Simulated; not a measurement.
# WSeS (1T monolayer (Janus) type, one sheet): Wannier runs under varied settings

Aim: run 5 Wannier inputs for WSeS (1T monolayer (Janus) type, one sheet) as typed, and read from each log whether it ends well.

Program: an electronic-structure code. Level of theory: plane waves, PAW; the settings change from run to run, as each input shows. These are calculated values, not measurements.

2 further runs of the same task are left out: 2 that didn't finish.

## 1. The starting structure

The structure is trigonal, space group P3m1 (No. 156). The conventional cell has a = 3.263 Å, b = 3.263 Å, c = 30.533 Å, α = 90.00°, β = 90.00°, γ = 120.00°. W (site symmetry 3m) has 3 S at 2.41 Å and 3 Se at 2.56 Å as nearest neighbours. S (site symmetry 3m) has 3 W at 2.41 Å as nearest neighbours. Se (site symmetry 3m) has 3 W at 2.56 Å as nearest neighbours.

As a file:

```cif
data_structure
_symmetry_space_group_name_H-M 'P 1'
_symmetry_Int_Tables_number 1
_cell_length_a 3.2628
_cell_length_b 3.2628
_cell_length_c 30.5334
_cell_angle_alpha 90.000
_cell_angle_beta 90.000
_cell_angle_gamma 120.000
_cell_volume 281.51
loop_
_atom_site_label
_atom_site_type_symbol
_atom_site_fract_x
_atom_site_fract_y
_atom_site_fract_z
_atom_site_occupancy
W1 W 0.00000 0.00000 0.29718 1
S1 S 0.33333 0.66667 0.34656 1
Se1 Se 0.66667 0.33333 0.24054 1
```

The cell was relaxed beforehand with r2SCAN; those runs aren't shown. No spin polarisation is used; should the compound be magnetic, its bands and low-energy spectrum would differ. The cell holds one sheet and vacuum, and is periodic in the plane alone; ε, where given, is a mean over the whole height of the cell, so ε₂ and ε₁ − 1 scale inversely with that height and aren't the sheet's own values. No run includes spin-orbit coupling, which matters for W.

## 2. Run 1

File input.yaml:

```yaml
crystal:
  lattice:
    - [3.2628212553, 0.0, 0.0]
    - [-1.6314106277, 2.8256860951, 0.0]
    - [0.0, 0.0, 30.5333788144]
  atoms:
    - { symbol: W, position: [0.0, 0.0, 0.2971836912] }
    - { symbol: S, position: [0.3333333333, 0.6666666667, 0.3465575021] }
    - { symbol: Se, position: [0.6666666667, 0.3333333333, 0.2405369654] }
  periodic: [true, true, false]
kpoints:
  mp_grid: { grid: [9, 9, 1] }
  band_path:
    path:
      - [0, 0, 0]
      - [0.5, 0, 0]
      - [0.3333333333333, 0.3333333333333, 0]
      - [0, 0, 0]
    npoints: 10
hamiltonian:
  xc: pbe
scf:
  occupations: { method: fermi_dirac, width: 0.02 }
  n_extra_bands: 6
output:
  forces: false
  stress: false
  eigenvalues: true
  wannier:
    kmesh: [6, 6, 1]
    projections: [{ species: S, l: s, shell: 3 }, { species: S, l: p, shell: 3 }]
    minimise: true
    write_hr: true
    conv_tol: 1.0e-08
    max_iter: 3000
```

The program printed, cut to the lines that bear on the results:

```text
scf.n_extra_bands = 6 over 18 filled bands (N_el = 36.0): the run solves 24 bands
[...]
Pseudopotentials: kind: paw
Pseudopotential: W, paw, valence charge 14, recommended cutoff 420 eV (normal), W.paw
Pseudopotential: S, paw, valence charge 6, recommended cutoff 420 eV (normal), S.paw
Pseudopotential: Se, paw, valence charge 16, recommended cutoff 420 eV (normal), Se.paw
Functional definition: PBE
[...]
Crystal: 3 atoms, lattice volume = 281.509 Å³
Basis set: ecut = 420 eV, 5611 PW (Γ)
Bands: 24, of which v1, the nominal top of the filled ones, is band 18 counted from 1 (17 counted from 0)
Symmetry: 6 space group operations
Space group: P3m1 (ITA 156), of the structure as read, at distance tolerance 6.6e-5 Å
k-points: 12 of 81 (time reversal used)
[...]
SCF iter   1: F=—  HF=-16757.212952 eV  |F-HF|=—  |Δ(HF+E_count)|=         —  Δρ=2.13e-3  dr2=7.87e-2  ethr=1.77e-3  ⟨swp⟩=15.8  Hψ=2362  notcnv=0
[...]
SCF iter   9: F=-16757.210555 eV  HF=-16757.210555 eV  |F-HF|=1.14e-8  |Δ(HF+E_count)|=   1.49e-7  Δρ=3.69e-6  dr2=4.89e-8  ethr=2.78e-10  ⟨swp⟩=8.2  Hψ=1191  notcnv=0
[...]
NSCF: frozen V_eff on 31 k-points, pencils in batches of 32, up to order 108
NSCF: frozen V_eff on 10 k-points, pencils in batches of 32, up to order 96
WARN: eigensolver did not converge (k=0): 4 band(s) unlocked after 20 sweeps at ethr=1.25e-12 eV (storage-precision floor; scheduled 1.00e-12 eV) (lowest unlocked band 20, counted from 0; max residual 3.08e-1 eV among the unlocked bands, 3.08e-1 eV over every band; other slots of this [...]
WARN: eigensolver did not converge in 10 slots of this pass, the one above among them; of largest residual over every band (k=0): 4 band(s) unlocked (lowest unlocked band 20, counted from 0; max residual 3.08e-1 eV among the unlocked bands, 3.08e-1 eV over every band); of lowest unlocked [...]
the Wannier pass solved 10 of the 36 points of its mesh, and has the states at the others by symmetry: states obtained by the crystal's operations at points that were solved too leave a residual of 1.95e-13 eV (read by the count's bands and the next), within 8.33e-6 eV
NSCF: frozen V_eff on 10 k-points, pencils in batches of 32, up to order 104
the Wannier pass solved 10 of the 36 points of its mesh, and has the states at the others by symmetry: states obtained by the crystal's operations at points that were solved too leave a residual of 1.00e-13 eV (read by the count's bands and the next), within 8.33e-6 eV
SCF converged after 9 iterations
Free energy (F): -16757.210555 eV
[...]
E sigma→0 (E₀):  -16757.210549 eV
Entropy (-TS):   -0.000013 eV (-0.004 meV/atom)
Fermi energy:    -4.599302 eV
[...]
--- Band table (eV; the first three rows and the last of 12) ---
  k-point 0: bands = ["-79.4437", "-52.9806", "-52.9806", "-52.9426", "-52.9426", "-52.9264", "-43.6445", "-43.6445", "-43.6238", "-20.1153", "-18.7334", "-11.5877", "-8.6252", "-8.6252", "-7.8985", "-5.4257", "-5.4017", "-5.4017", "-4.7434", "-4.7434", "-1.1076 (-1.1076°)", "-1.1076 [...]
  ° read free of the cell's end (the report's vacuum.weakly_bound_levels)
Wannier search: line search 1 of at most 3000: gauge-dependent spread (as the search counts it) 1.7677012 Å², largest recent change 2.6e-1 Å² and fall left 6.0e-2 Å² against conv_tol 1.0e-8 Å², 0 stops escaped
```

It took 10 s on 1 × NVIDIA H100 80GB HBM3 with 2 threads of AMD EPYC 7R13 (Zen 3), shared host; peak host memory 1.3 GiB.

The run ended, but the log doubts its result. The cause: the eigensolver left some bands unconverged. The analysis is set aside.

## 3. Run 2

input.yaml, as its differences from that of step 2:

```diff
@@ -29,3 +29,3 @@
   wannier:
-    kmesh: [6, 6, 1]
+    kmesh: [12, 12, 1]
     projections: [{ species: S, l: s, shell: 3 }, { species: S, l: p, shell: 3 }]
@@ -35 +35,5 @@
     max_iter: 3000
+  write_density: true
+  write_potential: true
+  elf: true
+  volumetric_format: npy
```

The program printed, cut to the lines that bear on the results:

```text
scf.n_extra_bands = 6 over 18 filled bands (N_el = 36.0): the run solves 24 bands
[...]
[... 5 set-up lines as earlier in the session ...]
[...]
Crystal: 3 atoms, lattice volume = 281.509 Å³
Basis set: ecut = 420 eV, 5611 PW (Γ)
Bands: 24, of which v1, the nominal top of the filled ones, is band 18 counted from 1 (17 counted from 0)
[... 2 set-up lines as earlier in the session ...]
k-points: 12 of 81 (time reversal used)
[...]
SCF iter   1: F=—  HF=-16757.212952 eV  |F-HF|=—  |Δ(HF+E_count)|=         —  Δρ=2.13e-3  dr2=7.87e-2  ethr=1.77e-3  ⟨swp⟩=15.8  Hψ=2362  notcnv=0
[...]
SCF iter   9: F=-16757.210555 eV  HF=-16757.210555 eV  |F-HF|=1.14e-8  |Δ(HF+E_count)|=   1.49e-7  Δρ=3.69e-6  dr2=4.89e-8  ethr=2.78e-10  ⟨swp⟩=8.2  Hψ=1191  notcnv=0
[...]
NSCF: frozen V_eff on 31 k-points, pencils in batches of 32, up to order 108
NSCF: frozen V_eff on 21 k-points, pencils in batches of 32, up to order 96
[...]
WARN: eigensolver did not converge (k=0): 4 band(s) unlocked after 20 sweeps at ethr=1.25e-12 eV (storage-precision floor; scheduled 1.00e-12 eV) (lowest unlocked band 20, counted from 0; max residual 3.08e-1 eV among the unlocked bands, 3.08e-1 eV over every band; other slots of this [...]
WARN: eigensolver did not converge in 21 slots of this pass, the one above among them; of largest residual over every band (k=17): 3 band(s) unlocked (lowest unlocked band 21, counted from 0; max residual 7.04e-1 eV among the unlocked bands, 7.04e-1 eV over every band); of lowest unlocked [...]
the Wannier pass solved 21 of the 144 points of its mesh, and has the states at the others by symmetry: states obtained by the crystal's operations at points that were solved too leave a residual of 1.29e-13 eV (read by the count's bands and the next), within 5.56e-6 eV
NSCF: frozen V_eff on 21 k-points, pencils in batches of 32, up to order 104
the Wannier pass solved 21 of the 144 points of its mesh, and has the states at the others by symmetry: states obtained by the crystal's operations at points that were solved too leave a residual of 9.63e-14 eV (read by the count's bands and the next), within 5.56e-6 eV
WARN: The output density's exchange-correlation potential varies sharply where the density is thin. Do not read a vacuum level from v_tot or v_xc, or from such a field of the output density. On a cell that repeats whose density bears no net charge and no dipole along the vacuum's axis use [...]
SCF converged after 9 iterations
Free energy (F): -16757.210555 eV
[...]
E sigma→0 (E₀):  -16757.210549 eV
Entropy (-TS):   -0.000013 eV (-0.004 meV/atom)
Fermi energy:    -4.599302 eV
[...]
--- Band table (eV; the first three rows and the last of 12) ---
[... band rows left out ...]
[...]
  ° read free of the cell's end (the report's vacuum.weakly_bound_levels)
Wannier search: line search 1 of at most 3000: gauge-dependent spread (as the search counts it) 1.9947002 Å², largest recent change 3.4e-1 Å² and fall left 2.4e-2 Å² against conv_tol 1.0e-8 Å², 0 stops escaped
```

Wall time 13 s (1 × NVIDIA H100 80GB HBM3 with 2 threads of AMD EPYC 7R13 (Zen 3), shared host); peak host memory 1.4 GiB.

The run ended, but the log doubts its result. The cause: the eigensolver left some bands unconverged. The analysis is set aside.

## 4. Run 3

input.yaml, as its differences from that of step 3:

```diff
@@ -29,4 +29,4 @@
   wannier:
-    kmesh: [12, 12, 1]
-    projections: [{ species: S, l: s, shell: 3 }, { species: S, l: p, shell: 3 }]
+    kmesh: [6, 6, 1]
+    projections: [{ species: S, l: p, shell: 3 }]
     minimise: true
@@ -35,5 +35 @@
     max_iter: 3000
-  write_density: true
-  write_potential: true
-  elf: true
-  volumetric_format: npy
```

The program printed, cut to the lines that bear on the results:

```text
scf.n_extra_bands = 6 over 18 filled bands (N_el = 36.0): the run solves 24 bands
[...]
[... 5 set-up lines as earlier in the session ...]
[...]
Crystal: 3 atoms, lattice volume = 281.509 Å³
Basis set: ecut = 420 eV, 5611 PW (Γ)
Bands: 24, of which v1, the nominal top of the filled ones, is band 18 counted from 1 (17 counted from 0)
[... 2 set-up lines as earlier in the session ...]
k-points: 12 of 81 (time reversal used)
[...]
SCF iter   1: F=—  HF=-16757.212952 eV  |F-HF|=—  |Δ(HF+E_count)|=         —  Δρ=2.13e-3  dr2=7.87e-2  ethr=1.77e-3  ⟨swp⟩=15.8  Hψ=2362  notcnv=0
[...]
SCF iter   9: F=-16757.210555 eV  HF=-16757.210555 eV  |F-HF|=1.14e-8  |Δ(HF+E_count)|=   1.49e-7  Δρ=3.69e-6  dr2=4.89e-8  ethr=2.78e-10  ⟨swp⟩=8.2  Hψ=1191  notcnv=0
[...]
WARN: eigensolver did not converge (k=0): 4 band(s) unlocked after 20 sweeps at ethr=1.25e-12 eV (storage-precision floor; scheduled 1.00e-12 eV) (lowest unlocked band 20, counted from 0; max residual 3.08e-1 eV among the unlocked bands, 3.08e-1 eV over every band; other slots of this [...]
WARN: eigensolver did not converge in 10 slots of this pass, the one above among them; of largest residual over every band (k=0): 4 band(s) unlocked (lowest unlocked band 20, counted from 0; max residual 3.08e-1 eV among the unlocked bands, 3.08e-1 eV over every band); of lowest unlocked [...]
the Wannier pass solved 10 of the 36 points of its mesh, and has the states at the others by symmetry: states obtained by the crystal's operations at points that were solved too leave a residual of 1.95e-13 eV (read by the count's bands and the next), within 8.33e-6 eV
NSCF: frozen V_eff on 10 k-points, pencils in batches of 32, up to order 100
the Wannier pass solved 10 of the 36 points of its mesh, and has the states at the others by symmetry: states obtained by the crystal's operations at points that were solved too leave a residual of 9.69e-14 eV (read by the count's bands and the next), within 8.33e-6 eV
SCF converged after 9 iterations
Free energy (F): -16757.210555 eV
[...]
E sigma→0 (E₀):  -16757.210549 eV
Entropy (-TS):   -0.000013 eV (-0.004 meV/atom)
Fermi energy:    -4.599302 eV
[...]
--- Band table (eV; the first three rows and the last of 12) ---
[... band rows left out ...]
[...]
  ° read free of the cell's end (the report's vacuum.weakly_bound_levels)
Wannier search: line search 1 of at most 3000: gauge-dependent spread (as the search counts it) 0.1857848 Å², largest recent change 8.9e-3 Å² and fall left 5.6e-6 Å² against conv_tol 1.0e-8 Å², 0 stops escaped
```

It took 6.2 s on 1 × NVIDIA H100 80GB HBM3 with 2 threads of AMD EPYC 7R13 (Zen 3), shared host; peak host memory 1.3 GiB.

The run ended, but the log doubts its result. The cause: the eigensolver left some bands unconverged. The analysis is set aside.

## 5. Run 4

input.yaml, as its differences from that of step 4:

```diff
@@ -23,3 +23,3 @@
   occupations: { method: fermi_dirac, width: 0.02 }
-  n_extra_bands: 6
+  n_extra_bands: 12
 output:
@@ -30,3 +30,9 @@
     kmesh: [6, 6, 1]
-    projections: [{ species: S, l: p, shell: 3 }]
+    projections:
+      - { species: S, l: s, shell: 3 }
+      - { species: S, l: p, shell: 3 }
+      - { species: Se, l: s, shell: 4 }
+      - { species: Se, l: p, shell: 4 }
+      - { species: W, l: s, shell: 6 }
+      - { species: W, l: p, shell: 6 }
     minimise: true
@@ -35 +41,2 @@
     max_iter: 3000
+    disentanglement: { window: [-30.11, 11.89], frozen_window: [-12.11, -2.61] }
```

The program printed, cut to the lines that bear on the results:

```text
W: the file doesn't list 6p, so it is added from the neutral free atom; the dataset's partial waves leave at most 2.5e-6 of an orbital's norm unspanned inside its sphere
scf.n_extra_bands = 12 over 18 filled bands (N_el = 36.0): the run solves 30 bands
[...]
[... 5 set-up lines as earlier in the session ...]
[...]
Crystal: 3 atoms, lattice volume = 281.509 Å³
Basis set: ecut = 420 eV, 5611 PW (Γ)
Bands: 30, of which v1, the nominal top of the filled ones, is band 18 counted from 1 (17 counted from 0)
[... 2 set-up lines as earlier in the session ...]
k-points: 12 of 81 (time reversal used)
[...]
WARN: eigensolver did not converge in 6 slots of this pass, the one above among them; of largest residual over every band (k=9): 3 band(s) unlocked (lowest unlocked band 27, counted from 0; max residual 1.12e-3 eV among the unlocked bands, 1.12e-3 eV over every band); of lowest unlocked [...]
NSCF: frozen V_eff on 10 k-points
the Wannier pass solved 10 of the 36 points of its mesh, and has the states at the others by symmetry: states obtained by the crystal's operations at points that were solved too leave a residual of 2.74e-13 eV (read by the count's bands and the next), within 8.33e-6 eV
NSCF: frozen V_eff on 10 k-points
the Wannier pass solved 10 of the 36 points of its mesh, and has the states at the others by symmetry: states obtained by the crystal's operations at points that were solved too leave a residual of 7.01e-13 eV (read by the count's bands and the next), within 8.33e-6 eV
SCF converged after 9 iterations
Free energy (F): -16757.210555 eV
[...]
E sigma→0 (E₀):  -16757.210549 eV
Entropy (-TS):   -0.000013 eV (-0.004 meV/atom)
Fermi energy:    -4.599293 eV
[...]
--- Band table (eV; the first three rows and the last of 12) ---
[...]
  ° read free of the cell's end (the report's vacuum.weakly_bound_levels)
Wannier search: line search 1 of at most 3000: gauge-dependent spread (as the search counts it) 48.1371178 Å², largest recent change 1.2e1 Å² and fall left 3.6e0 Å² against conv_tol 1.0e-8 Å², 0 stops escaped
```

Run time: 26 s. Hardware: 1 × NVIDIA H100 80GB HBM3 with 2 threads of AMD EPYC 7R13 (Zen 3), shared host; peak host memory 1.4 GiB.

The run ended, but the log doubts its result. The cause: the eigensolver left some bands unconverged. The analysis is set aside.

## 6. Run 5

input.yaml, as its differences from that of step 5:

```diff
@@ -23,3 +23,3 @@
   occupations: { method: fermi_dirac, width: 0.02 }
-  n_extra_bands: 12
+  n_extra_bands: 6
 output:
@@ -30,9 +30,3 @@
     kmesh: [6, 6, 1]
-    projections:
-      - { species: S, l: s, shell: 3 }
-      - { species: S, l: p, shell: 3 }
-      - { species: Se, l: s, shell: 4 }
-      - { species: Se, l: p, shell: 4 }
-      - { species: W, l: s, shell: 6 }
-      - { species: W, l: p, shell: 6 }
+    projections: [{ species: W, l: d, shell: 5 }, { species: S, l: p, shell: 3 }]
     minimise: true
@@ -41,2 +35 @@
     max_iter: 3000
-    disentanglement: { window: [-30.11, 11.89], frozen_window: [-12.11, -2.61] }
```

The program printed, cut to the lines that bear on the results:

```text
scf.n_extra_bands = 6 over 18 filled bands (N_el = 36.0): the run solves 24 bands
[...]
[... 5 set-up lines as earlier in the session ...]
[...]
Crystal: 3 atoms, lattice volume = 281.509 Å³
Basis set: ecut = 420 eV, 5611 PW (Γ)
Bands: 24, of which v1, the nominal top of the filled ones, is band 18 counted from 1 (17 counted from 0)
[... 2 set-up lines as earlier in the session ...]
k-points: 12 of 81 (time reversal used)
[...]
SCF iter   1: F=—  HF=-16757.212952 eV  |F-HF|=—  |Δ(HF+E_count)|=         —  Δρ=2.13e-3  dr2=7.87e-2  ethr=1.77e-3  ⟨swp⟩=15.8  Hψ=2362  notcnv=0
[...]
SCF iter   9: F=-16757.210555 eV  HF=-16757.210555 eV  |F-HF|=1.14e-8  |Δ(HF+E_count)|=   1.49e-7  Δρ=3.69e-6  dr2=4.89e-8  ethr=2.78e-10  ⟨swp⟩=8.2  Hψ=1191  notcnv=0
[...]
NSCF: frozen V_eff on 31 k-points, pencils in batches of 32, up to order 108
NSCF: frozen V_eff on 10 k-points, pencils in batches of 32, up to order 96
[...]
WARN: eigensolver did not converge (k=0): 4 band(s) unlocked after 20 sweeps at ethr=1.25e-12 eV (storage-precision floor; scheduled 1.00e-12 eV) (lowest unlocked band 20, counted from 0; max residual 3.08e-1 eV among the unlocked bands, 3.08e-1 eV over every band; other slots of this [...]
WARN: eigensolver did not converge in 10 slots of this pass, the one above among them; of largest residual over every band (k=0): 4 band(s) unlocked (lowest unlocked band 20, counted from 0; max residual 3.08e-1 eV among the unlocked bands, 3.08e-1 eV over every band); of lowest unlocked [...]
the Wannier pass solved 10 of the 36 points of its mesh, and has the states at the others by symmetry: states obtained by the crystal's operations at points that were solved too leave a residual of 1.95e-13 eV (read by the count's bands and the next), within 8.33e-6 eV
NSCF: frozen V_eff on 10 k-points, pencils in batches of 32, up to order 120
the Wannier pass solved 10 of the 36 points of its mesh, and has the states at the others by symmetry: states obtained by the crystal's operations at points that were solved too leave a residual of 4.09e-13 eV (read by the count's bands and the next), within 8.33e-6 eV
SCF converged after 9 iterations
Free energy (F): -16757.210555 eV
[...]
E sigma→0 (E₀):  -16757.210549 eV
Entropy (-TS):   -0.000013 eV (-0.004 meV/atom)
Fermi energy:    -4.599302 eV
[...]
--- Band table (eV; the first three rows and the last of 12) ---
[... band rows left out ...]
[...]
  ° read free of the cell's end (the report's vacuum.weakly_bound_levels)
Wannier search: line search 1 of at most 3000: gauge-dependent spread (as the search counts it) 1.1328483 Å², largest recent change 2.4e-1 Å² and fall left 2.6e-4 Å² against conv_tol 1.0e-8 Å², 0 stops escaped
WARN: <dir> 32 periodic images of 32 elements of H(R) lie 4.88e-4 to 1.95e-3 Å beyond their element's nearest image, near the 9.77e-4 Å window within which an element is shared among its images; whether they share it moves the interpolated H(k) by 5.1e-2 eV (Frobenius norm, root mean [...]
```

Run time: 6.8 s. Hardware: 1 × NVIDIA H100 80GB HBM3 with 2 threads of AMD EPYC 7R13 (Zen 3), shared host; peak host memory 1.3 GiB.

The run ended, but the log doubts its result. The cause: the eigensolver left some bands unconverged. The analysis is set aside.

## 7. Summary

```tsv
run	settings	ended	fault	time
1	PBE, 4 functions, 6×6×1	ended with warnings	the eigensolver left some bands unconverged	10 s
2	PBE, 4 functions, 12×12×1	ended with warnings	the eigensolver left some bands unconverged	13 s
3	PBE, 3 functions, 6×6×1	ended with warnings	the eigensolver left some bands unconverged	6.2 s
4	PBE, 12 functions, 6×6×1, window -30.11 to 11.89 eV, frozen -12.11 to -2.61 eV	ended with warnings	the eigensolver left some bands unconverged	26 s
5	PBE, 8 functions, 6×6×1	ended with warnings	the eigensolver left some bands unconverged	6.8 s
```

**Reading.** 5 ended with warnings. No run passed without a fault or warning, so no result is quoted.
